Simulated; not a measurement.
**HfSb2Au3: from a guess to a relaxed structure**

Where does this trial cell of HfSb2Au3 go when cell and atoms are let free?

Program: an electronic-structure code. Level of theory: DFT PBE, scalar-relativistic, plane waves, PAW. These are calculated values, not measurements.

**1. The system as given**

It takes space group P6/mmm (No. 191, hexagonal). The conventional cell has a = 6.580 Å, b = 6.580 Å, c = 3.605 Å, α = 90.00°, β = 90.00°, γ = 120.00°. Around Hf (site symmetry 6/mmm) lie 2 Hf at 3.60 Å and 12 Au at 3.75 Å and 6 Sb at 3.80 Å. Sb (site symmetry -6m2) has 6 Au at 2.62 Å as nearest neighbours. Around Au (site symmetry mmm) lie 4 Sb at 2.62 Å.

As a file:

```
Hf Sb Au
1.0
     6.58035    0.00000    0.00000
    -3.29017    5.69875    0.00000
     0.00000    0.00000    3.60452
Hf Sb Au
1 2 3
Direct
  0.00000 0.00000 0.00000
  0.33333 0.66667 0.00000
  0.66667 0.33333 0.00000
  0.50000 0.00000 0.50000
  0.50000 0.50000 0.50000
  0.00000 0.50000 0.50000
```

The cell is invented: species swapped into a database cell of TbB2Ru3 (P6/mmm, No. 191), with Hf on the Tb sites, Sb on the B sites and Au on the Ru sites. The dimensions are guesses.

**2. The guess as it stands, on a coarse mesh**

Input file input.yaml:

```yaml
crystal:
  lattice:
    - [6.58034582, 0.0, 0.0]
    - [-3.29017291, 5.69874664, 0.0]
    - [0.0, 0.0, 3.60452049]
  atoms:
    - { symbol: Hf, position: [0.0, 0.0, 0.0] }
    - { symbol: Sb, position: [0.33333333, 0.66666667, 0.0] }
    - { symbol: Sb, position: [0.66666667, 0.33333333, 0.0] }
    - { symbol: Au, position: [0.5, 0.0, 0.5] }
    - { symbol: Au, position: [0.5, 0.5, 0.5] }
    - { symbol: Au, position: [0.0, 0.5, 0.5] }
basis:
  ecutwfc: 420
kpoints:
  mp_grid: { grid: [3, 3, 6] }
hamiltonian:
  xc: pbe
scf:
  occupations: { method: gaussian, width: 0.1 }
  lower_state_search: "off"
output:
  forces: true
  stress: true
  eigenvalues: true
```

Started as:

```bash
$ dft run input.yaml --threads 1 --pin off --max-ram 2048MiB --backend cpu --events-out ev --progress --plain --runs-dir out
```

The program printed, shortened:

```text
Warning: RAYON_NUM_THREADS=1 ignored (pool sized by the plan → 1); use --threads N
[...]
Pseudopotentials: kind: paw
Pseudopotential: Hf, paw, valence charge 26, recommended cutoff 420 eV (normal), Hf.paw
Pseudopotential: Sb, paw, valence charge 15, recommended cutoff 420 eV (normal), Sb.paw
Pseudopotential: Au, paw, valence charge 19, recommended cutoff 420 eV (normal), Au.paw
Functional definition: PBE
[...]
Crystal: 6 atoms, lattice volume = 135.169 Å³
Basis set: ecut = 420 eV, 2629 PW (Γ), exchange–correlation on 90×90×50 points (8 copies of the dense FFT grid, shifted against one another)
Bands: 68, of which v1, the nominal top of the filled ones, is band 57 counted from 1 (56 counted from 0)
[...]
SCF converged after 7 iterations
Free energy (F): -68133.754523 eV
[...]
E sigma→0 (E₀):  -68133.743621 eV
Entropy (-TS):   -0.021804 eV (-3.634 meV/atom)
Fermi energy:    16.321066 eV
[...]
--- Forces (eV/Å), atoms counted from 1 ---
  atom   1  Hf     0.00000000     0.00000000     0.00000000
  atom   2  Sb     0.00000000     0.00000000    -0.00000000
  atom   3  Sb    -0.00000000    -0.00000000     0.00000000
  atom   4  Au     0.00000000     0.00000000     0.00000000
  atom   5  Au     0.00000000     0.00000000     0.00000000
  atom   6  Au     0.00000000     0.00000000     0.00000000
[...]
--- Stress (GPa, compression-positive) ---
       10.768655       0.000000      -0.000000
        0.000000      10.768655      -0.000000
       -0.000000      -0.000000      25.105601
  P = ⅓ Tr σ = 15.5476 GPa (155.476 kbar)
--- Band table (eV; the first three rows and the last of 12) ---
[...]
```

Run time: 6.9 s. Hardware: 1 thread of Arm Neoverse V1, shared host; peak memory 0.45 GiB.

The probe gives pressure 15.5 GPa, largest force 0.00 eV/Å, gap on this mesh none (metal). A cheap, loose relaxation comes first.

(Part 1 of 4 ends here.)
